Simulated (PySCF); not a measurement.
# C₅H₁₁OS−: runs on many settings, part 2 of 2

PySCF 2.14.0. Atoms count from 0. Earlier steps stand in the parts before.

## 4. Spin-spin couplings: revPBE/pcSseg-1 in chloroform

What the job is given:

```
{"job": {"kind": "j", "xc": "revPBE", "basis": "pcSseg-1", "solvent": "chloroform", "scf": {"conv": 1e-06}}, "charge": -1, "multiplicity": 1}
C      2.462570     0.791811     0.495764
O      1.078291     0.658544     0.514202
C      0.623932    -0.332030    -0.408210
C     -0.894162    -0.494519    -0.398999
C     -1.563913     0.823412    -0.788803
C     -1.365696    -0.927742     0.989410
S     -1.262483    -1.782578    -1.625773
H      2.827794     1.094132    -0.498344
H      2.727104     1.560731     1.224152
H      2.964174    -0.150574     0.766482
H      1.087128    -1.298997    -0.160426
H      0.947415    -0.059042    -1.424048
H     -1.232251     1.126145    -1.781148
H     -2.644255     0.689143    -0.818912
H     -1.314687     1.609025    -0.071756
H     -0.893886    -1.871360     1.260743
H     -2.444411    -1.078228     0.978169
H     -1.111425    -0.171549     1.735841
```

With the program's defaults for keys left out, this is: revPBE/pcSseg-1 indirect spin-spin coupling, non-relativistic, IEF-PCM chloroform.

Log:

```text
final grid: 138088 points
cycle   1  E = -670.2747005792  dE =  3.819e-01  |g| = 8.135e-01  |ddm| = 3.666e+00
cycle   2  E = -670.0120851697  dE =  2.626e-01  |g| = 1.377e+00  |ddm| = 2.980e+00
cycle   3  E = -670.4396407467  dE = -4.276e-01  |g| = 2.206e-01  |ddm| = 1.990e+00
cycle   4  E = -670.4498688910  dE = -1.023e-02  |g| = 5.592e-02  |ddm| = 3.256e-01
cycle   5  E = -670.4504168960  dE = -5.480e-04  |g| = 8.596e-03  |ddm| = 5.273e-02
cycle   6  E = -670.4504287628  dE = -1.187e-05  |g| = 5.086e-03  |ddm| = 1.609e-02
cycle   7  E = -670.4504349678  dE = -6.205e-06  |g| = 7.063e-04  |ddm| = 6.114e-03
cycle   8  E = -670.4504350811  dE = -1.134e-07  |g| = 1.728e-04  |ddm| = 8.843e-04
converged SCF energy = -670.4504350811

Indirect spin-spin couplings (Hz)
  i      j    bonds     total        FC       PSO       DSO        SD
  0 C    1 O    1     16.142    15.992     0.264    -0.114         -
  0 C    2 C    2     -2.241    -1.880    -0.347    -0.014         -
  0 C    3 C    3      4.641     4.680     0.024    -0.064         -
  0 C    4 C    4     -0.214    -0.210     0.047    -0.052         -
  0 C    5 C    4     -0.214    -0.210     0.047    -0.051         -
  0 C    7 H    1    140.966   139.669     0.487     0.809         -
  0 C    8 H    1    142.192   140.901     0.524     0.767         -
  0 C    9 H    1    140.913   139.616     0.487     0.810         -
  0 C   10 H    3      1.926     1.957    -0.070     0.039         -
  0 C   11 H    3      1.889     1.921    -0.069     0.038         -
  1 O    2 C    1     23.171    23.296     0.024    -0.149         -
  1 O    3 C    2     -5.476    -5.524     0.088    -0.041         -
  1 O    4 C    3     -0.008    -0.061     0.079    -0.026         -
  1 O    5 C    3      0.002    -0.052     0.079    -0.026         -
  1 O    7 H    2     -2.844    -2.199    -0.786     0.140         -
  1 O    8 H    2    -11.553   -10.937    -0.697     0.082         -
  1 O    9 H    2     -2.838    -2.192    -0.786     0.140         -
  1 O   10 H    2     -3.003    -2.640    -0.410     0.047         -
  1 O   11 H    2     -3.016    -2.653    -0.410     0.047         -
  1 O   13 H    4     -0.169    -0.182    -0.117     0.129         -
  1 O   14 H    4     -0.237    -0.164     0.173    -0.246         -
  1 O   16 H    4     -0.165    -0.178    -0.116     0.129         -
  1 O   17 H    4     -0.237    -0.164     0.173    -0.246         -
  2 C    3 C    1     50.939    51.713    -1.115     0.341         -
  2 C    4 C    2      0.811     0.933    -0.176     0.054         -
  2 C    5 C    2      0.831     0.953    -0.177     0.054         -
  2 C    6 S    2      3.848     3.908    -0.073     0.013         -
  2 C    7 H    3      1.760     1.782    -0.087     0.065         -
  2 C    8 H    3      8.782     8.894     0.435    -0.548         -
  2 C    9 H    3      1.787     1.808    -0.088     0.067         -
  2 C   10 H    1    151.630   150.368     0.009     1.253         -
  2 C   11 H    1    151.725   150.463     0.009     1.252         -
  2 C   12 H    3      2.338     2.339    -0.195     0.194         -
  2 C   13 H    3      6.475     6.537     0.293    -0.355         -
  2 C   14 H    3      0.791     0.810    -0.135     0.117         -
  2 C   15 H    3      2.336     2.336    -0.194     0.194         -
  2 C   16 H    3      6.489     6.552     0.293    -0.355         -
  2 C   17 H    3      0.801     0.820    -0.136     0.118         -
  3 C    4 C    1     46.667    47.189    -0.808     0.286         -
  3 C    5 C    1     46.649    47.171    -0.808     0.286         -
  3 C    6 S    1    -11.971   -12.678     0.653     0.053         -
  3 C    7 H    4     -0.213    -0.203     0.154    -0.164         -
  3 C    8 H    4      0.510     0.532     0.238    -0.259         -
  3 C    9 H    4     -0.211    -0.202     0.153    -0.163         -
  3 C   10 H    2     -1.965    -2.006    -0.170     0.212         -
  3 C   11 H    2     -1.947    -1.989    -0.169     0.211         -
  3 C   12 H    2     -3.543    -3.636    -0.036     0.130         -
  3 C   13 H    2     -3.561    -3.661    -0.022     0.123         -
  3 C   14 H    2     -2.379    -2.526     0.034     0.113         -
  3 C   15 H    2     -3.532    -3.626    -0.037     0.130         -
  3 C   16 H    2     -3.563    -3.664    -0.022     0.123         -
  3 C   17 H    2     -2.383    -2.530     0.034     0.113         -
  4 C    5 C    2      3.072     3.247    -0.203     0.029         -
  4 C    6 S    2      1.761     2.171    -0.411     0.001         -
  4 C    9 H    5      0.165     0.212     0.206    -0.252         -
  4 C   10 H    3      5.112     5.185     0.329    -0.401         -
  4 C   11 H    3      2.432     2.386    -0.093     0.139         -
  4 C   12 H    1    137.038   135.031     1.162     0.845         -
  4 C   13 H    1    137.142   135.131     1.183     0.827         -
  4 C   14 H    1    127.767   125.645     1.272     0.851         -
  4 C   15 H    3      7.406     7.478     0.340    -0.411         -
  4 C   16 H    3      1.926     1.922    -0.082     0.085         -
  4 C   17 H    3      1.189     1.175    -0.078     0.092         -
  5 C    6 S    2      1.766     2.176    -0.411     0.001         -
  5 C    7 H    5      0.165     0.212     0.206    -0.252         -
  5 C   10 H    3      2.450     2.404    -0.094     0.141         -
  5 C   11 H    3      5.119     5.191     0.329    -0.401         -
  5 C   12 H    3      7.426     7.497     0.340    -0.412         -
  5 C   13 H    3      1.932     1.929    -0.081     0.084         -
  5 C   14 H    3      1.203     1.189    -0.078     0.092         -
  5 C   15 H    1    137.038   135.032     1.161     0.845         -
  5 C   16 H    1    137.200   135.191     1.182     0.827         -
  5 C   17 H    1    127.741   125.619     1.271     0.851         -
  6 S   10 H    3      0.177     0.170    -0.029     0.036         -
  6 S   11 H    3      0.182     0.175    -0.029     0.036         -
  6 S   12 H    3      0.331     0.308     0.010     0.013         -
  6 S   13 H    3      0.340     0.341    -0.007     0.006         -
  6 S   14 H    3      2.709     2.880    -0.054    -0.117         -
  6 S   15 H    3      0.335     0.311     0.010     0.013         -
  6 S   16 H    3      0.336     0.337    -0.007     0.006         -
  6 S   17 H    3      2.709     2.881    -0.055    -0.117         -
  7 H    8 H    2    -10.122    -9.912     2.281    -2.491         -
  7 H    9 H    2     -8.008    -7.870     2.093    -2.231         -
  7 H   10 H    4      0.772     0.813     0.421    -0.462         -
  7 H   11 H    4      0.728     0.395    -1.482     1.815         -
  7 H   17 H    6     -0.153    -0.012     0.831    -0.973         -
  8 H    9 H    2    -10.141    -9.931     2.279    -2.489         -
  8 H   10 H    4     -0.704    -0.444     1.444    -1.704         -
  8 H   11 H    4     -0.709    -0.449     1.447    -1.707         -
  9 H   10 H    4      0.723     0.387    -1.493     1.829         -
  9 H   11 H    4      0.773     0.814     0.422    -0.463         -
  9 H   14 H    6     -0.153    -0.012     0.831    -0.972         -
 10 H   11 H    2     -8.380    -8.644     1.428    -1.164         -
 10 H   12 H    4     -0.210    -0.036     1.212    -1.385         -
 10 H   13 H    4      1.161     1.434     1.515    -1.788         -
 10 H   14 H    4     -0.517    -0.297     1.363    -1.583         -
 10 H   15 H    4      0.194    -0.243    -1.510     1.947         -
 10 H   16 H    4     -0.236    -0.079     1.172    -1.328         -
 10 H   17 H    4     -0.181    -0.166     0.302    -0.318         -
 11 H   12 H    4      0.200    -0.236    -1.504     1.940         -
 11 H   13 H    4     -0.235    -0.078     1.171    -1.328         -
 11 H   14 H    4     -0.178    -0.161     0.311    -0.328         -
 11 H   15 H    4     -0.210    -0.037     1.209    -1.382         -
 11 H   16 H    4      1.166     1.439     1.515    -1.788         -
 11 H   17 H    4     -0.516    -0.296     1.364    -1.584         -
 12 H   13 H    2    -12.304   -12.456     2.222    -2.070         -
 12 H   14 H    2    -10.699   -10.804     2.197    -2.091         -
 12 H   15 H    4      2.611     2.882     1.564    -1.835         -
 13 H   14 H    2    -10.460   -10.548     2.276    -2.187         -
 13 H   16 H    4      0.166    -0.189    -1.238     1.592         -
 13 H   17 H    4     -0.183    -0.164     0.329    -0.348         -
 14 H   16 H    4     -0.182    -0.164     0.324    -0.342         -
 14 H   17 H    4      0.217    -0.070    -1.349     1.636         -
 15 H   16 H    2    -12.273   -12.425     2.224    -2.072         -
 15 H   17 H    2    -10.687   -10.793     2.196    -2.090         -
 16 H   17 H    2    -10.459   -10.547     2.275    -2.186         -
```

Wall time 12 s (1 thread of AMD EPYC 9R14, shared host); peak memory 0.81 GiB.

This basis has no tight s functions, so the Fermi-contact terms are rough.

In short: J(C2,H10) 151.7 Hz, J(C0,H7) 141.4 Hz, J(C4,H12) 134.0 Hz (means over like pairs).

## 5. Excited states and response: revPBE/def2-SVPD

Settings changed since step 4:

```diff
@@ -1,2 +1,2 @@
-{"job": {"kind": "j", "xc": "revPBE", "basis": "pcSseg-1", "solvent": "chloroform", "scf": {"conv": 1e-06}}, "charge": -1, "multiplicity": 1}
+{"job": {"kind": "uv", "xc": "revPBE", "basis": "def2-SVPD", "nstates": 12, "ntriplets": 5, "tda": false, "scf": {"diis": false, "aux": "cc-pvdz-ri", "max_cycle": 56}}, "charge": -1, "multiplicity": 1}
 C      2.462570     0.791811     0.495764
```

With the program's defaults for keys left out, this is: TDDFT revPBE/def2-SVPD, vertical, gas phase, core orbitals frozen in the response.

Log:

```text
final grid: 138088 points
cycle   1  E = -670.0012007388  dE =  4.112e-01  |g| = 7.925e-01  |ddm| = 8.053e+00
cycle   2  E = -667.5880224966  dE =  2.413e+00  |g| = 2.262e+00  |ddm| = 2.160e+02
cycle   3  E = -645.8269490711  dE =  2.176e+01  |g| = 6.821e+00  |ddm| = 2.192e+02
cycle   4  E = -475.8144278270  dE =  1.700e+02  |g| = 1.919e+01  |ddm| = 3.785e+02
cycle   5  E = -491.3949626102  dE = -1.558e+01  |g| = 1.676e+01  |ddm| = 4.711e+02
cycle   6  E = -205.9517307324  dE =  2.854e+02  |g| = 2.321e+01  |ddm| = 6.064e+02
cycle   7  E = -387.8880487796  dE = -1.819e+02  |g| = 1.344e+01  |ddm| = 1.049e+03
cycle   8  E = -120.9151208270  dE =  2.670e+02  |g| = 2.255e+01  |ddm| = 1.059e+03
cycle   9  E = -384.3411952445  dE = -2.634e+02  |g| = 1.214e+01  |ddm| = 1.286e+03
cycle  10  E = -121.6747548658  dE =  2.627e+02  |g| = 2.261e+01  |ddm| = 1.294e+03
[... 36 cycles left out ...]
cycle  47  E = -384.3281168317  dE = -2.626e+02  |g| = 1.209e+01  |ddm| = 1.299e+03
cycle  48  E = -121.7253214449  dE =  2.626e+02  |g| = 2.262e+01  |ddm| = 1.299e+03
cycle  49  E = -384.3281168317  dE = -2.626e+02  |g| = 1.209e+01  |ddm| = 1.299e+03
cycle  50  E = -121.7253214449  dE =  2.626e+02  |g| = 2.262e+01  |ddm| = 1.299e+03
cycle  51  E = -384.3281168317  dE = -2.626e+02  |g| = 1.209e+01  |ddm| = 1.299e+03
cycle  52  E = -121.7253214449  dE =  2.626e+02  |g| = 2.262e+01  |ddm| = 1.299e+03
cycle  53  E = -384.3281168317  dE = -2.626e+02  |g| = 1.209e+01  |ddm| = 1.299e+03
cycle  54  E = -121.7253214450  dE =  2.626e+02  |g| = 2.262e+01  |ddm| = 1.299e+03
cycle  55  E = -384.3281168318  dE = -2.626e+02  |g| = 1.209e+01  |ddm| = 1.299e+03
cycle  56  E = -121.7253214449  dE =  2.626e+02  |g| = 2.262e+01  |ddm| = 1.299e+03
SCF not converged, last energy = -121.7253214449
```

It took 88 s on 1 thread of AMD EPYC 9R14, shared host; peak memory 0.56 GiB.

Why it failed: The SCF swings between two densities 262.60 Eh apart: plain iteration without DIIS overshoots. The remedy is to turn DIIS on. Numbers printed on the way are no properties of the molecule.

## 6. NMR shieldings: BLYP/MINI

Settings changed since step 5:

```diff
@@ -1,2 +1,2 @@
-{"job": {"kind": "uv", "xc": "revPBE", "basis": "def2-SVPD", "nstates": 12, "ntriplets": 5, "tda": false, "scf": {"diis": false, "aux": "cc-pvdz-ri", "max_cycle": 56}}, "charge": -1, "multiplicity": 1}
+{"job": {"kind": "nmr", "xc": "BLYP", "basis": "MINI", "pop": true}, "charge": -1, "multiplicity": 1}
 C      2.462570     0.791811     0.495764
```

Method: GIAO BLYP/MINI NMR shielding, non-relativistic, gas phase.

Log:

```text
coarse grid: 14960 points
cycle   1  E = -666.0898870523  dE =  5.198e-01  |g| = 4.657e-01  |ddm| = 6.118e+00
cycle   2  E = -666.0465864783  dE =  4.330e-02  |g| = 6.658e-01  |ddm| = 2.463e+00
cycle   3  E = -666.1815621865  dE = -1.350e-01  |g| = 1.034e-01  |ddm| = 1.293e+00
cycle   4  E = -666.1860168989  dE = -4.455e-03  |g| = 3.131e-02  |ddm| = 3.868e-01
cycle   5  E = -666.1863471898  dE = -3.303e-04  |g| = 1.232e-02  |ddm| = 9.047e-02
cycle   6  E = -666.1863959529  dE = -4.876e-05  |g| = 2.701e-03  |ddm| = 2.602e-02
cycle   7  E = -666.1863986901  dE = -2.737e-06  |g| = 3.727e-04  |ddm| = 6.729e-03
final grid: 138088 points
cycle   8  E = -666.2079500468  dE = -9.146e-06  |g| = 2.176e-03  |ddm| = 1.923e-02
cycle   9  E = -666.2079501227  dE = -7.583e-08  |g| = 2.348e-03  |ddm| = 1.082e-02
cycle  10  E = -666.2079520563  dE = -1.934e-06  |g| = 3.818e-04  |ddm| = 5.008e-03
cycle  11  E = -666.2079521176  dE = -6.128e-08  |g| = 7.223e-05  |ddm| = 1.105e-03
cycle  12  E = -666.2079521193  dE = -1.652e-09  |g| = 1.099e-05  |ddm| = 1.401e-04
cycle  13  E = -666.2079521193  dE = -4.593e-11  |g| = 2.550e-06  |ddm| = 2.580e-05
converged SCF energy = -666.2079521193

GIAO shielding tensors (ppm)
atom      isotropic    diamagn.    paramagn.     s11        s22        s33       span
  0 C      160.482     240.427     -79.945    133.469    138.591    209.387     75.918
  1 O      355.761     373.214     -17.452    298.107    368.224    400.954    102.846
  2 C      143.823     235.497     -91.674    121.506    128.537    181.427     59.920
  3 C      184.360     223.912     -39.552    166.230    179.603    207.247     41.017
  4 C      179.468     239.250     -59.782    159.627    171.487    207.290     47.664
  5 C      179.415     239.242     -59.827    159.475    171.508    207.263     47.788
  6 S      424.023    1055.220    -631.197    159.228    243.507    869.336    710.109
  7 H       28.601      26.573       2.029     24.127     26.083     35.595     11.468
  8 H       28.329      27.132       1.197     23.153     25.405     36.430     13.277
  9 H       28.606      26.541       2.064     24.132     26.095     35.589     11.457
 10 H       28.742      26.337       2.405     23.060     30.354     32.812      9.752
 11 H       28.732      26.394       2.339     23.041     30.348     32.808      9.766
 12 H       30.265      27.323       2.942     26.366     26.838     37.589     11.223
 13 H       30.105      30.469      -0.364     25.761     27.046     37.508     11.747
 14 H       29.733      24.898       4.835     23.356     28.052     37.790     14.434
 15 H       30.261      27.269       2.992     26.366     26.834     37.584     11.217
 16 H       30.098      30.453      -0.355     25.758     27.039     37.498     11.740
 17 H       29.728      24.879       4.849     23.351     28.051     37.783     14.432
```

Wall time 7.3 s (1 thread of AMD EPYC 9R14, shared host); peak memory 0.4 GiB.

The references, computed at this level on geometries of the same kind, shield at (ppm): 1H TMS 30.67, 13C TMS 215.3, 17O H2O 361.7. Their shielding less the atom's gives the shift. The references are single molecules in the gas phase, so shifts against H2O, NH3, PH3, H3PO4 or CFCl3 are not on the usual liquid scales and can be off by tens of ppm. Atoms listed in one row are averaged.

```csv
atoms,environment,σ (ppm),δ (ppm)
C2,sp3 CH2 bonded to O,143.8,71.5
C0,methyl carbon bonded to O,160.5,54.8
"C4, C5",methyl carbon,179.4,35.8
C3,fully substituted sp3 carbon bonded to S,184.4,30.9
"H7, H8, H9",hydrogen on a methyl carbon bonded to O,28.51,2.16
"H10, H11",hydrogen on an sp3 CH2 bonded to O,28.74,1.94
"H12, H13, H14, H15, H16, H17",hydrogen on a methyl carbon,30.03,0.64
O1,ether oxygen,355.8,5.9
S6,sulfur bonded to C,424,–
```

The run also stored atomic charges by several schemes (e):

```csv
atoms,Mulliken,IAO,Hirshfeld,ESP fit
C0,-0.52,-0.32,-0.04,-0.61
O1,-0.37,-0.25,-0.17,-0.04
C2,-0.27,-0.16,0.01,-0.12
C3,-0.18,-0.08,0.00,0.46
"C4, C5",-0.68,-0.47,-0.12,-0.71
S6,-0.52,-0.60,-0.68,-0.82
```

Mayer bond orders: C0–O1 1.01, O1–C2 0.88, C2–C3 0.97, C3–C4 0.98, C3–C5 0.98, C3–S6 0.93.

## 7. Comparing the runs: spin-spin couplings

Couplings (Hz), each a mean over the pairs like the one named, with basis size and wall time:

```csv
run,C2–H10,C0–H7,C4–H12,C2–C3,C3–C4,O1–C2,C0–O1,functions,time
KT2/6-31++G**,157.8,145.4,137.8,45.2,41.4,19.8,14.9,196,39 s
revPBE/pcSseg-1 in chloroform,151.7,141.4,134.0,50.9,46.7,23.2,16.1,181,12 s
```

## 8. Results

What follows sums up all 2 parts.

| quantity | value |
| --- | --- |
| largest coupling of the table (KT2/6-31++G**) | 1J(C,H) C2–H10, 157.8 Hz (mean over like pairs) |
| lowest singlet (HF/def2-SVPD) | 4.68 eV (265 nm), f = 0.056 |
| 13C shifts against TMS (BLYP/MINI, means over atoms taken as alike) | 71.5, 54.8, 35.8, 30.9 ppm |
| 1H shifts against TMS (BLYP/MINI, means over atoms taken as alike) | 2.16, 1.94, 0.64 ppm |
| 17O shifts against H2O (BLYP/MINI) | 5.9 ppm |
| shieldings of S (BLYP/MINI) | S6 424.0 ppm |
| range of J(C2,H10), mean over like pairs | 151.7 to 157.8 Hz |
| property runs in this session | 5, of which 1 failed and 1 gave unsound results |

**Reading.** A minimal basis gives no usable values, so read them as a test of settings alone. Of the pairs tabulated at KT2/6-31++G**, C2–H10 (mean over like pairs) couples most strongly (157.8 Hz; Fermi contact 156.7 Hz). Couplings across rotatable bonds belong to this one conformer; where others are populated, the observed values are averages. The first singlet state (HOMO→LUMO+2 0.47, HOMO→LUMO+1 0.41) lies at 4.68 eV and is bright. The lowest singlet lies above −ε(HOMO); no detachment energy was computed, so the anion's states may not be bound. At BLYP/MINI: Shielding is most anisotropic at S6 (span 710 ppm, paramagnetic term -631 ppm). The coupling C2–H10, as a mean over pairs of its kind, runs from 151.7 Hz (revPBE/pcSseg-1 in chloroform) to 157.8 Hz (KT2/6-31++G**). Couplings from bases without tight functions are rough. At KT2/6-31++G** the HOMO lies above zero (+0.63 eV), as often for anions in the gas phase: self-interaction error lifts it, or the electron is held by the finite basis alone; counter-ions and solvent are missing.
